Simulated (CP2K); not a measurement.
# GFN1-xTB run of C3H5BF (SMILES B/C([CH2])=C\F)

Aim: the energy difference between two shapes of C3H5BF at GFN1-xTB, from 2 runs. 

The calculation is run with CP2K 2026.2.

1 further run of the same task is left out (set aside as unsound or not needed).

## Step 1: Starting point

C3H5BF: 10 atoms, total charge 0, spin state doublet. As SMILES, `B/C([CH2])=C\F`. The coordinates come from a GFN2-xTB relaxation. This is one conformer, not always the lowest.

Bond lengths: B1–C2 1.559 Å, C2–C3 1.385 Å, C2–C4 1.386 Å, C4–F5 1.337 Å, B1–H6 1.168 Å, B1–H7 1.167 Å, C3–H8 1.073 Å, C3–H9 1.078 Å, C4–H10 1.081 Å. Some angles: B1–C2–C3 121.0°, B1–C2–C4 121.0°, C3–C2–C4 118.0°, C2–C4–F5 122.4°, C2–B1–H6 119.2°, C2–B1–H7 120.4°, C2–C3–H8 120.8°, C2–C3–H9 121.7°, C2–C4–H10 125.5°, F5–C4–H10 112.1°.

## Step 2: Energy and forces at GFN1-xTB

File molecule.xyz:

```xyz
10

B     -1.288640    -0.033900    -0.785130
C      0.026970    -0.010660     0.051460
C      0.055630    -0.489360     1.351190
C      1.204650     0.487600    -0.484050
F      1.277890     0.970760    -1.728300
H     -2.270730    -0.428900    -0.290720
H     -1.291140     0.334800    -1.892030
H     -0.830400    -0.882880     1.811950
H      0.961040    -0.488660     1.935960
H      2.154710     0.541190     0.029680
```

File gas.inp:

```
&GLOBAL
    PROJECT_NAME gas
    RUN_TYPE ENERGY_FORCE
    PRINT_LEVEL MEDIUM
&END GLOBAL

&FORCE_EVAL
    METHOD QUICKSTEP
    &DFT
        MULTIPLICITY 2
        UKS T
        &QS
            METHOD XTB
            EPS_DEFAULT 1.0E-10
            &XTB
                GFN_TYPE TBLITE
                &TBLITE
                    METHOD GFN1
                &END TBLITE
                CHECK_ATOMIC_CHARGES F
            &END XTB
        &END QS
        &POISSON
            PERIODIC NONE
            POISSON_SOLVER ANALYTIC
        &END POISSON
        &SCF
            SCF_GUESS ATOMIC
            EPS_SCF 1.0E-06
            MAX_SCF 150
            ADDED_MOS 2
            &DIAGONALIZATION
                ALGORITHM STANDARD
            &END DIAGONALIZATION
            &MIXING
                METHOD DIRECT_P_MIXING
                ALPHA 0.4
            &END MIXING
            &SMEAR ON
                METHOD FERMI_DIRAC
                ELECTRONIC_TEMPERATURE [K] 300
            &END SMEAR
        &END SCF
        &PRINT
            &MOMENTS
                PERIODIC F
                REFERENCE COM
                MAX_MOMENT 1
            &END MOMENTS
            &MO ON
                ENERGIES T
                OCCUPATION_NUMBERS T
                NDIGITS 6
                &EACH
                    QS_SCF 0
                &END EACH
                ADD_LAST NUMERIC
            &END MO
            &HIRSHFELD OFF
            &END HIRSHFELD
        &END PRINT
    &END DFT
    &SUBSYS
        &CELL
            ABC 20.4 17.9 19.8
            PERIODIC NONE
        &END CELL
        &TOPOLOGY
            COORD_FILE_NAME molecule.xyz
            COORD_FILE_FORMAT XYZ
            &CENTER_COORDINATES
            &END CENTER_COORDINATES
        &END TOPOLOGY
    &END SUBSYS
    &PRINT
        &FORCES ON
        &END FORCES
    &END PRINT
&END FORCE_EVAL
```

On the command line:

```sh
$ OMP_NUM_THREADS=1 cp2k.psmp -i gas.inp -o gas.out
```

The program printed:

```text
CP2K| version string:                                       CP2K version 2026.2
 CP2K| Input file name                                                   gas.inp

 GLOBAL| Basis set file name                                           BASIS_SET
 GLOBAL| Potential file name                                           POTENTIAL
 GLOBAL| Coordinate file name                                       molecule.xyz
 GLOBAL| Method name                                                        CP2K
 GLOBAL| Project name                                                        gas
 GLOBAL| Run type                                                   ENERGY_FORCE
 GLOBAL| FFT library                                                       FFTW3
 GLOBAL| Diagonalization library                                       ScaLAPACK
 GLOBAL| Global print level                                               MEDIUM
 GLOBAL| Total number of message passing processes                             1
 GLOBAL| Number of threads for this process                                    1
 GLOBAL| CPU model name                                                  UNKNOWN

 CELL| Volume [angstrom^3]:                                          7230.168000
 CELL| Vector a [angstrom]:      20.400     0.000     0.000   |a| =    20.400000
 CELL| Vector b [angstrom]:       0.000    17.900     0.000   |b| =    17.900000
 CELL| Vector c [angstrom]:       0.000     0.000    19.800   |c| =    19.800000
 CELL| Angle (b,c), alpha [degree]:                                    90.000000
 CELL| Angle (a,c), beta  [degree]:                                    90.000000
 CELL| Angle (a,b), gamma [degree]:                                    90.000000
 CELL| Numerically orthorhombic:                                             YES
 CELL| Periodicity                                                          NONE

 GENERATE|  Preliminary Number of Bonds generated:                             0
 GENERATE|  Achieved consistency in connectivity generation.

                  #####   #####        #     #   #     #       #
                 #     # #     #      #    ##### #     #   # #####  ####
                 #     # #           #       #   ###   #       #   #    #
                 #     #  #####     #        #   #  #  #   #   #   ######
                 #   # #       #   #         #   #   # #   #   #   #
                 #    #  #     #  #          #   #  #  # # #   #    #   #
                  #### #  #####  #           #   ###   ##  #   #     ###

                                   GFN1-xTB
                                 Version 0.0

 xTB| Parameter file                                             xTB1_parameters
 xTB| Basis expansion STO-NG                                                   6
 xTB| Basis expansion STO-NG for Hydrogen                                      4
 xTB| Repulsive pair potential accuracy                               0.1000E-09
 xTB| Repulsive enhancement factor                                      0.000000
 xTB| Halogen interaction potential                                            T
 xTB| Halogen interaction potential cutoff radius                         20.000
 xTB| Nonbonded interactions                                                   F
 xTB| vdW potential type:                                              DFTD3(BJ)
 xTB| D3 Dispersion: Parameter                                         dftd3.dat
 xTB| Huckel constants ks kp kd                        1.850     2.250     2.000
 xTB| Huckel constants ksp k2sh                                  2.080     2.850
 xTB| Mataga-Nishimoto exponent                                            2.000
 xTB| Repulsion potential exponent                                         1.500
 xTB| Coordination number scaling kcn(s) kcn(p) kc     0.006    -0.003    -0.005
 xTB| Electronegativity scaling                                           -0.007
 xTB| Halogen potential scaling kxr kx2                          1.300     0.440
 xTB| SCC mixer:                                                       AUTO
 xTB| tblite accuracy:                                                 1.000E+00
 xTB| tblite SCC mixer damping:                                            0.400
 xTB| tblite SCC mixer iterations:                                           250
 xTB| tblite SCC mixer memory:                                               250
 xTB| tblite SCC mixer solver:                                         GVD
 xTB| tblite SCC mixer omega0:                                         1.000E-02
 xTB| tblite SCC mixer min weight:                                     1.000E+00
 xTB| tblite SCC mixer max weight:                                     1.000E+05
 xTB| tblite SCC mixer weight factor:                                  1.000E-02

 ATOMIC KIND INFORMATION

  1. Atomic kind: B                                     Number of atoms:       1

     Orbital Basis Set                                                 B _STO-6G

       Number of orbital shell sets:                                           2
       Number of orbital shells:                                               2
       Number of primitive Cartesian functions:                               12
       Number of Cartesian basis functions:                                    4
       Number of spherical basis functions:                                    4
       Norm type:                                                              3

     AE Potential information for                                          Boron
       Gaussian exponent of the core charge distribution:               2.974420
       Electronic configuration (s p d ...):                       2   1   0   0

[... 119 lines left out ...]
 Number of orbital functions:                                                 30
 Number of independent orbital functions:                                     30

 SCF WAVEFUNCTION OPTIMIZATION

  Step     Update method      Time    Convergence         Total energy    Change
  ------------------------------------------------------------------------------
     1 TBLite/Diag 0.40E+00    0.0     0.32983039       -15.2644082931 -1.53E+01
     2 TBLite/Diag 0.40E+00    0.0     0.43338284       -15.3936627500 -1.29E-01
     3 TBLite/Diag 0.40E+00    0.0     0.23584168       -15.4608433745 -6.72E-02
     4 TBLite/Diag 0.40E+00    0.0     0.01441102       -15.4614516530 -6.08E-04
     5 TBLite/Diag 0.40E+00    0.0     0.00746620       -15.4615163838 -6.47E-05
     6 TBLite/Diag 0.40E+00    0.0     0.00556399       -15.4615906159 -7.42E-05
     7 TBLite/Diag 0.40E+00    0.0     0.00109674       -15.4615925562 -1.94E-06
     8 TBLite/Diag 0.40E+00    0.0     0.00090634       -15.4615934077 -8.51E-07
     9 TBLite/Diag 0.40E+00    0.0     0.00025182       -15.4615935690 -1.61E-07
    10 TBLite/Diag 0.40E+00    0.0     0.00009710       -15.4615935787 -9.70E-09
    11 TBLite/Diag 0.40E+00    0.0     0.00002615       -15.4615935801 -1.46E-09
    12 TBLite/Diag 0.40E+00    0.0     0.00000398       -15.4615935802 -2.41E-11
    13 TBLite/Diag 0.40E+00    0.0     0.00000218       -15.4615935802 -1.63E-11
    14 TBLite/Diag 0.40E+00    0.0     0.00000055       -15.4615935802 -1.94E-13

  *** SCF run converged in    14 steps ***

  Core Hamiltonian energy:                                    -15.63994153903822
  Repulsive potential energy:                                   0.17382942071940
  Electrostatic energy:                                         0.01605922530018
  Self-consistent dispersion energy:                            0.00000000000000
  Non-self consistent dispersion energy:                       -0.00285152053582
  Correction for halogen bonding:                               0.00000000000000
  Electronic entropic energy:                                  -0.00000003761210
  Fermi energy:                                                -0.36400183817831

  Total energy:                                               -15.46159358016762
  Total energy (extrapolated to T->0):                        -15.46159356136158

 MULLIKEN POPULATION ANALYSIS

 # Atom  Element  Kind  Atomic population (alpha,beta)   Net charge  Spin moment
      1   B          1           1.391196     1.395760     0.213044    -0.004564
      2   C          2           1.983065     2.110567    -0.093633    -0.127502
      3   C          2           2.364524     1.701749    -0.066274     0.662775
[... 6 lines of this table left out ...]
     10   H          4           0.466555     0.497202     0.036243    -0.030647
 # Total charge and spin        13.999999    13.000001    -0.000000

 TB_DIPOLE| Dipole type                                             non-periodic
 TB_DIPOLE| Ref. Point [Bohr]      20.03855761      17.28312057      17.90209334
 TB_DIPOLE| Moment [a.u.]           0.07979382      -0.20678487       0.60689492
 TB_DIPOLE| Moment [Debye]          0.20281565      -0.52559466       1.54257287
 TB_DIPOLE| Derivative [a.u.]       0.00000000       0.00000000       0.00000000

 MO| ALPHA EIGENVALUES AND OCCUPATION NUMBERS
 MO|
 MO|  Index      Eigenvalue [a.u.]        Eigenvalue [eV]             Occupation
 MO|      1              -0.871474             -23.714023               1.000000
 MO|      2              -0.676829             -18.417446               1.000000
 MO|      3              -0.648029             -17.633769               1.000000
[... 26 lines of this table left out ...]
 MO|     30               0.570161              15.514858               0.000000
 MO| Sum:                                                              13.999999
 MO| E(Fermi):           -0.364002 a.u.         -9.904994 eV

 MO| BETA EIGENVALUES AND OCCUPATION NUMBERS
 MO|
 MO|  Index      Eigenvalue [a.u.]        Eigenvalue [eV]             Occupation
 MO|      1              -0.865689             -23.556582               1.000000
 MO|      2              -0.665769             -18.116488               1.000000
 MO|      3              -0.636234             -17.312796               1.000000
[... 11 lines of this table left out ...]
 MO|     15              -0.304685              -8.290904               0.000000
 MO| Sum:                                                              13.000001
 MO| E(Fermi):           -0.364002 a.u.         -9.904994 eV

 ENERGY| Total FORCE_EVAL ( QS ) energy [hartree]            -15.461593580167625

 FORCES| Atomic forces [hartree/bohr]
 FORCES|   Atom     x               y               z               |f|
 FORCES|      1  1.07921640E-02  3.66968688E-04  6.21420926E-03   1.24588068E-02
 FORCES|      2 -1.00714826E-03  3.63031733E-03 -1.02208053E-02   1.08930443E-02
 FORCES|      3 -2.50294097E-04 -7.98832380E-04  1.77508928E-03   1.96258051E-03
[... 7 lines of this table left out ...]
 FORCES| Sum     1.95590072E-16 -3.29597460E-17  2.71050543E-16
 FORCES| Total atomic force                                       3.35872324E-16

 MEMORY| Estimated peak process memory [MiB]                                 144

 -------------------------------------------------------------------------------
 ----                             MULTIGRID INFO                            ----
 -------------------------------------------------------------------------------
 total grid count     :          2256              cutoff [a.u.]            1.00

 -------------------------------------------------------------------------------
 -                                                                             -
 -                                T I M I N G                                  -
 -                                                                             -
 -------------------------------------------------------------------------------
 SUBROUTINE                       CALLS  ASD         SELF TIME        TOTAL TIME
                                MAXIMUM       AVERAGE  MAXIMUM  AVERAGE  MAXIMUM
 CP2K                                 1  1.0    0.004    0.004    0.085    0.085
 qs_forces                            1  2.0    0.000    0.000    0.069    0.069
 qs_energies                          1  3.0    0.000    0.000    0.063    0.063
 scf_env_do_scf                       1  4.0    0.000    0.000    0.056    0.056
 scf_env_do_scf_inner_loop           14  5.0    0.002    0.002    0.056    0.056
 qs_scf_new_mos                      14  6.0    0.000    0.000    0.047    0.047
 cp_dbcsr_plus_fm_fm_t               32  7.9    0.000    0.000    0.028    0.028
 calculate_dm_sparse                 30  7.0    0.000    0.000    0.027    0.027
 dbcsr_multiply_generic              32  8.9    0.001    0.001    0.021    0.021
 make_m2s                            64  9.9    0.001    0.001    0.010    0.010
 copy_dbcsr_to_fm                    56  7.4    0.001    0.001    0.010    0.010
 dbcsr_complete_redistribute        119  9.2    0.005    0.005    0.009    0.009
 qs_diis_b_step                      13  7.0    0.000    0.000    0.008    0.008
 qs_init_subsys                       1  2.0    0.003    0.003    0.008    0.008
 eigensolver                         29  7.0    0.001    0.001    0.008    0.008
 -------------------------------------------------------------------------------

 -------------------------------------------------------------------------------
```

Wall time 0.51 s (1 thread of Arm Neoverse N1, shared host); peak memory 0.14 GiB.

(Part 1 of 2 ends here.)
